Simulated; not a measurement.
# GaO: phonon spectrum, part 3 of 4

This session takes GaO and sets out to find the equilibrium cell, relax to small forces and stress and test dynamical stability over the zone.

DFT PBE, scalar-relativistic, plane waves, PAW. This is a trial structure built by rule; it need not be a known or stable form of this composition.

## Step 5: Relaxing to 0.001 eV/Å

Response runs need a geometry at rest under their own mesh and occupations; hence this stricter relaxation.

File input.yaml:

```yaml
crystal:
  lattice:
    - [1.5543699133, 0.8974158878, 6.9583001694]
    - [-1.5543699133, 0.8974158878, 6.9583001694]
    - [0.0, -1.7948317757, 6.9583001694]
  atoms:
    - { symbol: Ga, position: [0.939938255, 0.939938255, 0.939938255] }
    - { symbol: Ga, position: [0.060061745, 0.060061745, 0.060061745] }
    - { symbol: O, position: [0.2383992215, 0.2383992215, 0.2383992215] }
    - { symbol: O, position: [0.7616007785, 0.7616007785, 0.7616007785] }
basis:
  ecutwfc: 420
kpoints:
  mp_grid: { grid: [12, 12, 12] }
hamiltonian:
  xc: pbe
scf:
  occupations: { method: fixed }
output:
  forces: true
  stress: true
  eigenvalues: true
relax:
  adjacent_minimum: "off"
  f_tol: 0.001
  max_steps: 60
  cell: { stress_tol: 0.01 }
```

Started as:

```console
$ dft run input.yaml --threads 2 --pin off --max-ram 6144MiB --backend cpu --events-out ev --progress --plain --runs-dir out
```

Output:

```text
Warning: RAYON_NUM_THREADS=2 ignored (pool sized by the plan → 2); use --threads N
basis.fft_grid_basis auto: the FFT boxes are laid along the combinations [[1, 0, -1], [0, 1, -1], [0, 0, 1]] of the cell's own vectors, 3.109, 3.109 and 7.186 Å long. The dense box has 24×24×50 points. Along the cell's own vectors, as sized, it would have 50×50×50, 4.34 times as many. Of the 12 symmetry operations that the crystal satisfies within crystal.symmetry.tolerance (time reversal apart; of a slab, those that keep its plane) the dense box along the cell's own vectors carries 12, and the one as laid loses 8 of those. basis.fft_grid_basis: typed keeps the cell's own vectors: state it where this run's energies or levels are differenced outside the engine with another run's, or held beside a run that keeps those vectors.
Engine: dft, aarch64-unknown-linux-gnu
Pseudopotentials: kind: paw
Pseudopotential: Ga, paw, valence charge 13, recommended cutoff 420 eV (normal), Ga.paw
Pseudopotential: O, paw, valence charge 6, recommended cutoff 420 eV (normal), O.paw
Functional definition: PBE
  parameter kappa = 0.804
  parameter beta = 0.06672455060314922
  exchange = pbe_x(kappa = kappa, mu = beta*pi^2/3)
  correlation = pbe_c(beta = beta)
Crystal: 4 atoms, lattice volume = 58.237 Å³
Basis set: ecut = 420 eV, 1133 PW (Γ), FFT grids on a1−a3, a2−a3, a3, exchange–correlation on 48×48×100 points (8 copies of the dense FFT grid, shifted against one another)
Bands: 23, of which v1, the nominal top of the filled ones, is band 19 counted from 1 (18 counted from 0)
Symmetry: 12 space group operations
Space group: R-3m (ITA 166), of the structure as read, at distance tolerance 3.9e-5 Å
k-points: 189 of 1728
Non-local potential: Ga, projectors of the file, l = 0: 2, l = 1: 2, l = 2: 3, l = 3: 1
Non-local potential: O, projectors of the file, l = 0: 2, l = 1: 2, l = 2: 1
PAW form: soft (Blöchl's): semilocal exchange-correlation on the pseudo side does not see the compensation charge
PAW one-centre angular grid: Ga, 590 points (default); XC on 64 Gauss nodes
PAW one-centre angular grid: O, 110 points (default); XC on 64 Gauss nodes
Initial density: superposition of atomic densities (neutral atoms: chi_scale 0, normalization atom), corrected by the library's trained network
Initial wavefunctions: pseudopotential atomic-orbital guess
Functional: x = pbe(κ = 0.804, μ = 0.2195149727645171), c = pbe(β = 0.06672455060314922)
SCF iter   1: F=—  HF=-8701.687432 eV  |F-HF|=—  |Δ(HF+E_count)|=         —  Δρ=6.30e-3  dr2=3.03e-2  ethr=1.77e-3  ⟨swp⟩=4.8  Hψ=15751  notcnv=0  defer=341
preconditioner: auto → none  [insulator: Δε(μ)=1.083 eV  Ē_g=16.283 eV  n_scr=16 (ndim 8)  ℏωp=30.0 eV  f_vac=0.136  ε∞_Penn≈4.4]
SCF iter   2: F=—  HF=-8701.687400 eV  |F-HF|=—  |Δ(HF+E_count)|=   3.23e-5  Δρ=6.48e-3  dr2=2.82e-2  ethr=7.98e-5  ⟨swp⟩=3.5  Hψ=9943  notcnv=0  defer=374
SCF iter   3: F=—  HF=-8701.681078 eV  |F-HF|=—  |Δ(HF+E_count)|=   6.32e-3  Δρ=1.47e-3  dr2=6.41e-4  ethr=7.42e-5  ⟨swp⟩=2.0  Hψ=5872  notcnv=0  defer=374
SCF iter   4: F=—  HF=-8701.681163 eV  |F-HF|=—  |Δ(HF+E_count)|=   8.55e-5  Δρ=1.88e-4  dr2=1.36e-5  ethr=1.69e-6  ⟨swp⟩=2.0  Hψ=8208  notcnv=0  defer=378
SCF iter   5: F=—  HF=-8701.681163 eV  |F-HF|=—  |Δ(HF+E_count)|=   7.85e-8  Δρ=6.31e-5  dr2=8.35e-7  ethr=3.57e-8  ⟨swp⟩=2.8  Hψ=7766  notcnv=0  defer=101
SCF iter   6: F=-8701.681166 eV  HF=-8701.681165 eV  |F-HF|=2.20e-7  |Δ(HF+E_count)|=   2.18e-6  Δρ=1.98e-5  dr2=9.62e-8  ethr=2.63e-10  ⟨swp⟩=7.6  Hψ=21846  notcnv=0
SCF 1 converged in 6 iterations: F = -8701.681166 eV  dr2 = 9.62e-8
relax step   1: F+E_penalty+E_count = -8701.68116557 eV  Δ(F+E_penalty+E_count) = +0.000e0 eV  max|allowed force component| = 6.367e-4 eV/Å  Δτ_max = 0.0000 Å  P = -0.032 GPa  Ω = 58.237 Å³  (6 SCF iters, dr2 threshold 1.00e-7 eV, accepted)
Crystal: 4 atoms, lattice volume = 58.196 Å³
Basis set: ecut = 420 eV, 1127 PW (Γ), FFT grids on a1−a3, a2−a3, a3, exchange–correlation on 48×48×100 points (8 copies of the dense FFT grid, shifted against one another)
Initial density: handed on by an earlier stage of this run
Initial wavefunctions: those handed on with the density
iter 1 solved again at ethr=3.05e-8 eV; its pass at ethr=3.10e-3 eV (dr2=1.16e-5 eV) is discarded
SCF iter   1: F=—  HF=-8701.681313 eV  |F-HF|=—  |Δ(HF+E_count)|=         —  Δρ=2.12e-4  dr2=1.14e-5  ethr=3.05e-8  ⟨swp⟩=2.0  Hψ=19453  notcnv=0
preconditioner: auto → none  [insulator: Δε(μ)=1.121 eV  Ē_g=16.283 eV  n_scr=16 (ndim 8)  ℏωp=30.0 eV  f_vac=0.137  ε∞_Penn≈4.4]
SCF iter   2: F=—  HF=-8701.681305 eV  |F-HF|=—  |Δ(HF+E_count)|=   7.91e-6  Δρ=1.20e-4  dr2=6.32e-6  ethr=3.00e-8  ⟨swp⟩=2.3  Hψ=6384  notcnv=0
SCF iter   3: F=—  HF=-8701.681302 eV  |F-HF|=—  |Δ(HF+E_count)|=   2.63e-6  Δρ=6.75e-5  dr2=1.16e-6  ethr=1.66e-8  ⟨swp⟩=2.5  Hψ=6951  notcnv=0
SCF iter   4: F=—  HF=-8701.681303 eV  |F-HF|=—  |Δ(HF+E_count)|=   4.29e-8  Δρ=2.52e-5  dr2=1.46e-7  ethr=3.05e-9  ⟨swp⟩=2.0  Hψ=5046  notcnv=0
SCF iter   5: F=—  HF=-8701.681303 eV  |F-HF|=—  |Δ(HF+E_count)|=   4.35e-8  Δρ=6.39e-6  dr2=7.18e-9  ethr=3.85e-10  ⟨swp⟩=2.0  Hψ=5492  notcnv=0
SCF iter   6: F=-8701.681303 eV  HF=-8701.681303 eV  |F-HF|=1.87e-10  |Δ(HF+E_count)|=   4.18e-9  Δρ=8.33e-7  dr2=1.43e-10  ethr=8.11e-12  ⟨swp⟩=5.8  Hψ=19246  notcnv=0
SCF 2 converged in 6 iterations: F = -8701.681303 eV  dr2 = 1.43e-10
relax step   2: F+E_penalty+E_count = -8701.68130256 eV  Δ(F+E_penalty+E_count) = -1.370e-4 eV  max|allowed force component| = 1.430e-3 eV/Å  Δτ_max = 0.0012 Å  P = -0.011 GPa  Ω = 58.196 Å³  energy of the carried Pulay correction = +1.319e-4 eV  (6 SCF iters, dr2 threshold 3.08e-9 eV, accepted)
Crystal: 4 atoms, lattice volume = 58.151 Å³
iter 1 solved again at ethr=4.19e-8 eV; its pass at ethr=3.10e-3 eV (dr2=1.59e-5 eV) is discarded
SCF iter   1: F=—  HF=-8701.681459 eV  |F-HF|=—  |Δ(HF+E_count)|=         —  Δρ=2.74e-4  dr2=1.57e-5  ethr=4.19e-8  ⟨swp⟩=2.0  Hψ=19469  notcnv=0
preconditioner: auto → none  [insulator: Δε(μ)=1.120 eV  Ē_g=16.285 eV  n_scr=16 (ndim 8)  ℏωp=30.0 eV  f_vac=0.137  ε∞_Penn≈4.4]
SCF iter   2: F=—  HF=-8701.681452 eV  |F-HF|=—  |Δ(HF+E_count)|=   6.87e-6  Δρ=1.39e-4  dr2=6.58e-6  ethr=4.12e-8  ⟨swp⟩=3.0  Hψ=7882  notcnv=0
SCF iter   3: F=—  HF=-8701.681449 eV  |F-HF|=—  |Δ(HF+E_count)|=   2.98e-6  Δρ=8.27e-5  dr2=2.57e-6  ethr=1.73e-8  ⟨swp⟩=2.6  Hψ=7889  notcnv=0
SCF iter   4: F=—  HF=-8701.681449 eV  |F-HF|=—  |Δ(HF+E_count)|=   1.85e-7  Δρ=1.98e-5  dr2=6.65e-8  ethr=6.78e-9  ⟨swp⟩=2.0  Hψ=5410  notcnv=0
SCF iter   5: F=—  HF=-8701.681449 eV  |F-HF|=—  |Δ(HF+E_count)|=   5.74e-8  Δρ=5.16e-6  dr2=5.25e-9  ethr=1.75e-10  ⟨swp⟩=2.0  Hψ=7559  notcnv=0
SCF iter   6: F=-8701.681449 eV  HF=-8701.681449 eV  |F-HF|=1.67e-10  |Δ(HF+E_count)|=   1.67e-9  Δρ=9.24e-7  dr2=1.92e-10  ethr=2.66e-12  ⟨swp⟩=6.0  Hψ=19828  notcnv=0
SCF 3 converged in 6 iterations: F = -8701.681449 eV  dr2 = 1.92e-10
relax step   3: F+E_penalty+E_count = -8701.68144880 eV  Δ(F+E_penalty+E_count) = -1.462e-4 eV  max|allowed force component| = 8.282e-4 eV/Å  Δτ_max = 0.0013 Å  P = +0.006 GPa  Ω = 58.151 Å³  energy of the carried Pulay correction = +2.757e-4 eV  (6 SCF iters, dr2 threshold 1.01e-9 eV, accepted)
Crystal: 4 atoms, lattice volume = 58.146 Å³
iter 1 solved again at ethr=1.54e-9 eV; its pass at ethr=3.10e-3 eV (dr2=5.85e-7 eV) is discarded
SCF iter   1: F=—  HF=-8701.681473 eV  |F-HF|=—  |Δ(HF+E_count)|=         —  Δρ=5.86e-5  dr2=5.77e-7  ethr=1.54e-9  ⟨swp⟩=2.3  Hψ=19826  notcnv=0
preconditioner: auto → none  [insulator: Δε(μ)=1.119 eV  Ē_g=16.284 eV  n_scr=16 (ndim 8)  ℏωp=30.0 eV  f_vac=0.137  ε∞_Penn≈4.4]
SCF iter   2: F=—  HF=-8701.681467 eV  |F-HF|=—  |Δ(HF+E_count)|=   6.33e-6  Δρ=2.55e-5  dr2=1.27e-7  ethr=1.52e-9  ⟨swp⟩=2.7  Hψ=7621  notcnv=0
SCF iter   3: F=—  HF=-8701.681467 eV  |F-HF|=—  |Δ(HF+E_count)|=   2.02e-8  Δρ=1.41e-5  dr2=9.33e-8  ethr=3.34e-10  ⟨swp⟩=2.1  Hψ=7866  notcnv=0
SCF iter   4: F=—  HF=-8701.681467 eV  |F-HF|=—  |Δ(HF+E_count)|=   1.30e-8  Δρ=3.44e-6  dr2=3.50e-9  ethr=2.46e-10  ⟨swp⟩=2.0  Hψ=5532  notcnv=0
SCF iter   5: F=—  HF=-8701.681467 eV  |F-HF|=—  |Δ(HF+E_count)|=   1.72e-9  Δρ=9.93e-7  dr2=2.74e-10  ethr=9.21e-12  ⟨swp⟩=3.0  Hψ=7930  notcnv=0
SCF iter   6: F=—  HF=-8701.681467 eV  |F-HF|=—  |Δ(HF+E_count)|=  1.31e-10  Δρ=1.95e-7  dr2=9.71e-12  ethr=1.00e-12  ⟨swp⟩=2.0  Hψ=7441  notcnv=0
SCF iter   7: F=-8701.681467 eV  HF=-8701.681467 eV  |F-HF|=0.00e0  |Δ(HF+E_count)|=  1.27e-11  Δρ=4.89e-8  dr2=1.03e-12  ethr=1.00e-12  ⟨swp⟩=6.4  Hψ=22104  notcnv=0
SCF 4 converged in 7 iterations: F = -8701.681467 eV  dr2 = 1.03e-12
relax step   4: F+E_penalty+E_count = -8701.68146697 eV  Δ(F+E_penalty+E_count) = -1.818e-5 eV  max|allowed force component| = 9.910e-5 eV/Å  Δτ_max = 0.0002 Å  P = +0.004 GPa  Ω = 58.146 Å³  energy of the carried Pulay correction = +2.935e-4 eV  (7 SCF iters, accepted)
Basis set: ecut = 420 eV, 1127 PW (Γ), FFT grids on a1−a3, a2−a3, a3, exchange–correlation on 48×48×96 points (8 copies of the dense FFT grid, shifted against one another)
Initial wavefunctions: pseudopotential atomic-orbital guess (no wavefunctions were taken with the density)
iter 1 solved again at ethr=8.26e-8 eV; its pass at ethr=3.10e-3 eV (dr2=3.14e-5 eV) is discarded
SCF iter   1: F=—  HF=-8701.681192 eV  |F-HF|=—  |Δ(HF+E_count)|=         —  Δρ=1.20e-5  dr2=1.33e-8  ethr=8.26e-8  ⟨swp⟩=3.1  Hψ=28329  notcnv=0  defer=378
preconditioner: auto → none  [insulator: Δε(μ)=1.119 eV  Ē_g=16.284 eV  n_scr=16 (ndim 8)  ℏωp=30.0 eV  f_vac=0.138  ε∞_Penn≈4.4]
SCF iter   2: F=—  HF=-8701.681218 eV  |F-HF|=—  |Δ(HF+E_count)|=   2.62e-5  Δρ=6.44e-6  dr2=9.87e-9  ethr=3.51e-11  ⟨swp⟩=3.0  Hψ=8852  notcnv=0  defer=125
SCF iter   3: F=—  HF=-8701.681218 eV  |F-HF|=—  |Δ(HF+E_count)|=   5.73e-9  Δρ=4.07e-6  dr2=5.68e-9  ethr=2.60e-11  ⟨swp⟩=2.0  Hψ=6373  notcnv=0  defer=125
SCF iter   4: F=—  HF=-8701.681218 eV  |F-HF|=—  |Δ(HF+E_count)|=  9.79e-10  Δρ=5.74e-7  dr2=5.96e-11  ethr=1.49e-11  ⟨swp⟩=2.0  Hψ=5619  notcnv=0  defer=125
SCF iter   5: F=—  HF=-8701.681218 eV  |F-HF|=—  |Δ(HF+E_count)|=  1.11e-10  Δρ=2.01e-7  dr2=7.98e-12  ethr=1.00e-12  ⟨swp⟩=1.0  Hψ=4347  notcnv=0  defer=125
SCF iter   6: F=-8701.681218 eV  HF=-8701.681218 eV  |F-HF|=0.00e0  |Δ(HF+E_count)|=  1.27e-11  Δρ=4.21e-8  dr2=4.14e-13  ethr=1.00e-12  ⟨swp⟩=7.7  Hψ=22422  notcnv=0
SCF 5 converged in 6 iterations: F = -8701.681218 eV  dr2 = 4.14e-13
relax step   5: F+E_penalty+E_count = -8701.68121841 eV  Δ(F+E_penalty+E_count) = +2.486e-4 eV  max|allowed force component| = 1.401e-4 eV/Å  Δτ_max = 0.0000 Å  P = -0.004 GPa  Ω = 58.146 Å³  stress off target by 1.24e-2 GPa  SCF on the basis re-selected at this cell (its energy is not comparable with the rows above)  (6 SCF iters)
basis re-selected at this cell: Δ(F+E_penalty+E_count) = +2.486e-4 eV, ΔP = -0.008 GPa vs the last step (what re-selecting the basis moved, of the pressure what is left beyond the Pulay correction that the steps carried, after the strain that the cell walked since its last selection, with what the two solves' SCF thresholds leave and, on support functions, any second-order correction that the steps lacked; it is no measure of the basis error at this ecutwfc). The dense FFT grid was sized anew with the basis: this SCF ran on 24×24×48 points, the steps before it on 24×24×50, so part of this shift can come from that change (see relax.cell in the input reference). This SCF's stress stands 1.24e-2 GPa from its target on what of the cell is left free (relax.cell.stress_tol is 1.00e-2 GPa) and its largest allowed force component is 1.40e-4 eV/Å (relax.f_tol is 1.00e-3 eV/Å): not within both, so this SCF does not close the relaxation
Crystal: 4 atoms, lattice volume = 58.121 Å³
iter 1 solved again at ethr=2.88e-8 eV; its pass at ethr=3.10e-3 eV (dr2=1.09e-5 eV) is discarded
SCF iter   1: F=—  HF=-8701.681277 eV  |F-HF|=—  |Δ(HF+E_count)|=         —  Δρ=2.32e-4  dr2=1.07e-5  ethr=2.88e-8  ⟨swp⟩=2.0  Hψ=19467  notcnv=0
preconditioner: auto → none  [insulator: Δε(μ)=1.116 eV  Ē_g=16.283 eV  n_scr=16 (ndim 8)  ℏωp=30.0 eV  f_vac=0.138  ε∞_Penn≈4.4]
SCF iter   2: F=—  HF=-8701.681302 eV  |F-HF|=—  |Δ(HF+E_count)|=   2.45e-5  Δρ=1.19e-4  dr2=5.34e-6  ethr=2.81e-8  ⟨swp⟩=2.7  Hψ=7906  notcnv=0
SCF iter   3: F=—  HF=-8701.681298 eV  |F-HF|=—  |Δ(HF+E_count)|=   3.17e-6  Δρ=6.65e-5  dr2=1.19e-6  ethr=1.40e-8  ⟨swp⟩=2.4  Hψ=6853  notcnv=0
SCF iter   4: F=—  HF=-8701.681299 eV  |F-HF|=—  |Δ(HF+E_count)|=   1.97e-7  Δρ=3.10e-5  dr2=1.83e-7  ethr=3.13e-9  ⟨swp⟩=1.9  Hψ=4841  notcnv=0
SCF iter   5: F=—  HF=-8701.681299 eV  |F-HF|=—  |Δ(HF+E_count)|=   2.54e-8  Δρ=7.77e-6  dr2=1.47e-8  ethr=4.81e-10  ⟨swp⟩=3.0  Hψ=7693  notcnv=0
SCF iter   6: F=-8701.681299 eV  HF=-8701.681299 eV  |F-HF|=1.46e-10  |Δ(HF+E_count)|=   3.31e-9  Δρ=1.14e-6  dr2=3.11e-10  ethr=1.02e-12  ⟨swp⟩=4.6  Hψ=22860  notcnv=0
SCF 6 converged in 6 iterations: F = -8701.681299 eV  dr2 = 3.11e-10
relax step   6: F+E_penalty+E_count = -8701.68129867 eV  Δ(F+E_penalty+E_count) = -8.027e-5 eV  max|allowed force component| = 2.713e-3 eV/Å  Δτ_max = 0.0012 Å  P = -0.023 GPa  Ω = 58.121 Å³  energy of the carried Pulay correction = +7.904e-5 eV  (6 SCF iters, dr2 threshold 3.86e-10 eV, accepted)
Crystal: 4 atoms, lattice volume = 58.097 Å³
iter 1 solved again at ethr=9.79e-9 eV; its pass at ethr=3.10e-3 eV (dr2=3.72e-6 eV) is discarded
SCF iter   1: F=—  HF=-8701.681356 eV  |F-HF|=—  |Δ(HF+E_count)|=         —  Δρ=1.33e-4  dr2=3.63e-6  ethr=9.79e-9  ⟨swp⟩=2.0  Hψ=19469  notcnv=0
preconditioner: auto → none  [insulator: Δε(μ)=1.116 eV  Ē_g=16.285 eV  n_scr=16 (ndim 8)  ℏωp=30.0 eV  f_vac=0.138  ε∞_Penn≈4.4]
SCF iter   2: F=—  HF=-8701.681378 eV  |F-HF|=—  |Δ(HF+E_count)|=   2.25e-5  Δρ=6.21e-5  dr2=9.57e-7  ethr=9.54e-9  ⟨swp⟩=3.0  Hψ=7553  notcnv=0
SCF iter   3: F=—  HF=-8701.681378 eV  |F-HF|=—  |Δ(HF+E_count)|=   9.22e-8  Δρ=3.86e-5  dr2=7.77e-7  ethr=2.52e-9  ⟨swp⟩=2.1  Hψ=7875  notcnv=0
SCF iter   4: F=—  HF=-8701.681378 eV  |F-HF|=—  |Δ(HF+E_count)|=   1.32e-7  Δρ=8.29e-6  dr2=1.58e-8  ethr=2.05e-9  ⟨swp⟩=2.0  Hψ=5510  notcnv=0
SCF iter   5: F=-8701.681378 eV  HF=-8701.681378 eV  |F-HF|=6.80e-10  |Δ(HF+E_count)|=   1.22e-8  Δρ=2.54e-6  dr2=1.30e-9  ethr=4.31e-12  ⟨swp⟩=5.0  Hψ=22146  notcnv=0
SCF 7 converged in 5 iterations: F = -8701.681378 eV  dr2 = 1.30e-9
relax step   7: F+E_penalty+E_count = -8701.68137811 eV  Δ(F+E_penalty+E_count) = -7.944e-5 eV  max|allowed force component| = 1.497e-4 eV/Å  Δτ_max = 0.0005 Å  P = -0.004 GPa  Ω = 58.097 Å³  energy of the carried Pulay correction = +1.571e-4 eV  (5 SCF iters, dr2 threshold 1.64e-9 eV, accepted)
iter 1 solved again at ethr=8.31e-8 eV; its pass at ethr=3.10e-3 eV (dr2=3.16e-5 eV) is discarded
SCF iter   1: F=—  HF=-8701.681195 eV  |F-HF|=—  |Δ(HF+E_count)|=         —  Δρ=9.46e-6  dr2=1.01e-8  ethr=8.31e-8  ⟨swp⟩=3.2  Hψ=28347  notcnv=0  defer=378
preconditioner: auto → none  [insulator: Δε(μ)=1.116 eV  Ē_g=16.284 eV  n_scr=16 (ndim 8)  ℏωp=30.0 eV  f_vac=0.138  ε∞_Penn≈4.4]
SCF iter   2: F=—  HF=-8701.681218 eV  |F-HF|=—  |Δ(HF+E_count)|=   2.35e-5  Δρ=4.80e-6  dr2=5.80e-9  ethr=2.65e-11  ⟨swp⟩=3.0  Hψ=8947  notcnv=0  defer=119
SCF iter   3: F=—  HF=-8701.681218 eV  |F-HF|=—  |Δ(HF+E_count)|=   3.02e-9  Δρ=3.16e-6  dr2=3.62e-9  ethr=1.53e-11  ⟨swp⟩=2.1  Hψ=7122  notcnv=0  defer=119
SCF iter   4: F=—  HF=-8701.681218 eV  |F-HF|=—  |Δ(HF+E_count)|=  3.29e-10  Δρ=4.42e-7  dr2=4.86e-11  ethr=9.52e-12  ⟨swp⟩=2.0  Hψ=5590  notcnv=0  defer=119
SCF iter   5: F=—  HF=-8701.681218 eV  |F-HF|=—  |Δ(HF+E_count)|=  4.73e-11  Δρ=1.53e-7  dr2=4.81e-12  ethr=1.00e-12  ⟨swp⟩=1.0  Hψ=4347  notcnv=0  defer=119
SCF iter   6: F=-8701.681218 eV  HF=-8701.681218 eV  |F-HF|=3.64e-12  |Δ(HF+E_count)|=  7.28e-12  Δρ=4.13e-8  dr2=4.11e-13  ethr=1.00e-12  ⟨swp⟩=7.6  Hψ=21722  notcnv=0
SCF 8 converged in 6 iterations: F = -8701.681218 eV  dr2 = 4.11e-13
relax step   8: F+E_penalty+E_count = -8701.68121823 eV  Δ(F+E_penalty+E_count) = +1.599e-4 eV  max|allowed force component| = 1.323e-4 eV/Å  Δτ_max = 0.0000 Å  P = -0.006 GPa  Ω = 58.097 Å³  stress off target by 8.91e-3 GPa  SCF on the basis re-selected at this cell (its energy is not comparable with the rows above)  (6 SCF iters)
basis re-selected at this cell: Δ(F+E_penalty+E_count) = +1.599e-4 eV, ΔP = -0.002 GPa vs the last step (what re-selecting the basis moved, of the pressure what is left beyond the Pulay correction that the steps carried, after the strain that the cell walked since its last selection, with what the two solves' SCF thresholds leave and, on support functions, any second-order correction that the steps lacked; it is no measure of the basis error at this ecutwfc). This SCF's stress stands 8.91e-3 GPa from its target on what of the cell is left free (relax.cell.stress_tol is 1.00e-2 GPa) and its largest allowed force component is 1.32e-4 eV/Å (relax.f_tol is 1.00e-3 eV/Å): within both
SCF converged after 6 iterations
Free energy (F): -8701.681218 eV
Harris-Foulkes:  -8701.681218 eV  (|F-HF|=3.64e-12)
Internal energy: -8701.681218 eV  (E = F + TS)
E sigma→0 (E₀):  -8701.681218 eV
Fermi energy:    6.106396 eV
--- Per-component energies (eV) ---
  E_band       = -158.596088
  E_kinetic    = 579.525000
  E_local      = -5079.851185  (includes V_loc(G=0)·N_el)
  E_nonlocal   = 952.661717
  E_hartree    = 2298.493874
  E_xc         = -283.319820
  E_vxc        = -301.379964  (∫ρ·V_xc dr)
  E_paw        = -4301.234989  (= ΣΔE_a)
  E_vpaw       = -906.544175  (= ΣTr[D̂ρ^β])
  E_aug_tail   = 0.004768  (compensation charges beyond the density's cutoff)
  E_ewald      = -2867.960584
  E_smearing   = -0.000000  (= −TS)
  E_closure    = 0.000000  (closes the sum)
  Σ components = -8701.681218   (vs F -8701.681218, Δ=0.00e0)
--- Forces (eV/Å), atoms counted from 1 ---
  atom   1  Ga     0.00000000     0.00000000    -0.00011699
  atom   2  Ga     0.00000000    -0.00000000     0.00011699
  atom   3  O      0.00000000    -0.00000000     0.00013229
  atom   4  O      0.00000000     0.00000000    -0.00013229
  max |Σ_I F_I| component: 2.71e-20 eV/Å
--- Stress (GPa, compression-positive) ---
       -0.004346       0.000000       0.000000
        0.000000      -0.004346       0.000000
        0.000000       0.000000      -0.008914
  P = ⅓ Tr σ = -0.0059 GPa (-0.059 kbar)
--- Band table (eV; the first three rows and the last of 189) ---
  k-point 0: bands = ["-12.6107", "-12.4714", "-7.6501", "-7.6501", "-7.6397", "-7.6397", "-7.5488", "-7.3975", "-7.3975", "-7.2723", "-7.2723", "-7.1586", "-0.5815", "2.9724", "4.0333", "4.0333", "4.0371", "4.0371", "5.0241", "8.0114", "10.4489", "15.6673", "16.3879"]
  k-point 1: bands = ["-12.5709", "-12.4378", "-7.6415", "-7.6356", "-7.6352", "-7.6269", "-7.5265", "-7.4038", "-7.3977", "-7.2832", "-7.2738", "-7.1378", "-0.4876", "2.8600", "3.6071", "3.7984", "3.9563", "3.9650", "5.2648", "8.3458", "10.7094", "15.4209", "15.7209"]
  k-point 2: bands = ["-12.4619", "-12.3464", "-7.6332", "-7.5975", "-7.5926", "-7.5904", "-7.4782", "-7.4089", "-7.3958", "-7.3005", "-7.2774", "-7.0901", "-0.2472", "2.2970", "2.8367", "3.5818", "3.7520", "3.7707", "5.5949", "9.0772", "11.3174", "13.7784", "15.6916"]
  k-point 188: bands = ["-12.5470", "-12.5366", "-7.6498", "-7.6498", "-7.6402", "-7.6402", "-7.5308", "-7.3976", "-7.3976", "-7.2720", "-7.2720", "-7.1841", "-0.4333", "2.4526", "4.0039", "4.0039", "4.0660", "4.0660", "5.9500", "7.2229", "10.8090", "14.6042", "16.4480"]
--- Relaxed structure (6 steps of the walk, 6 accepted, 2 SCFs on fresh bases) ---
  F+E_penalty+E_count = -8701.68121823 eV   max|allowed force component| = 1.323e-4 eV/Å   (the final SCF, on the basis selected at the relaxed cell)
  cell:  # Å, volume = 58.0968 Å³
    - [1.554351252516147, 0.8974051140388026, 6.941660177092702]
    - [-1.554351252516147, 0.8974051140388026, 6.941660177092702]
    - [-3.6432845498165545e-33, -1.7948102281274858, 6.941660177086254]
  atoms:
    - { symbol: Ga, position: [0.9398010978743023, 0.9398010978743023, 0.9398010978743021] }
    - { symbol: Ga, position: [0.0601989021256976, 0.0601989021256976, 0.06019890212569759] }
    - { symbol: O, position: [0.23818621696196318, 0.23818621696196318, 0.23818621696196313] }
    - { symbol: O, position: [0.761813783038037, 0.761813783038037, 0.7618137830380368] }
```

Run time: 48 s. Hardware: 2 threads of Arm Neoverse V2, shared host; peak memory 0.48 GiB.

Step by step:

```
step  energy from step 1 (eV/cell)  largest force component (eV/Å)  pressure (GPa)  volume (Å³)
   1                        0.0000                          0.0006           -0.03        58.24
   2                       -0.0001                          0.0014           -0.01        58.20
   3                       -0.0003                          0.0008            0.01        58.15
   4                       -0.0003                          0.0001            0.00        58.15
   5                       -0.0001                          0.0001            0.00        58.15
   6                       -0.0001                          0.0027           -0.02        58.12
   7                       -0.0002                          0.0001            0.00        58.10
   8                       -0.0001                          0.0001           -0.01        58.10
```

Step 1 is the start. Steps 5, 8 each repeat the geometry before them on a plane-wave basis chosen anew, so the energy can jump there without any move.

Lengths and angles in the start's conventional setting:

|  | before | after | change |
| --- | --- | --- | --- |
| a (Å) | 3.109 | 3.109 | 0.0 % |
| b (Å) | 3.109 | 3.109 | 0.0 % |
| c (Å) | 20.875 | 20.825 | -0.2 % |
| volume (Å³/atom) | 14.56 | 14.52 | -0.2 % |
| shortest distance (Å) | 1.937 | 1.937 | 0.0 % |
| space group (0.01 Å) | R-3m | R-3m | same |

The run keeps the 12 symmetry operations of the start, so it could not have lowered the symmetry.

[end of part 3 of 4]
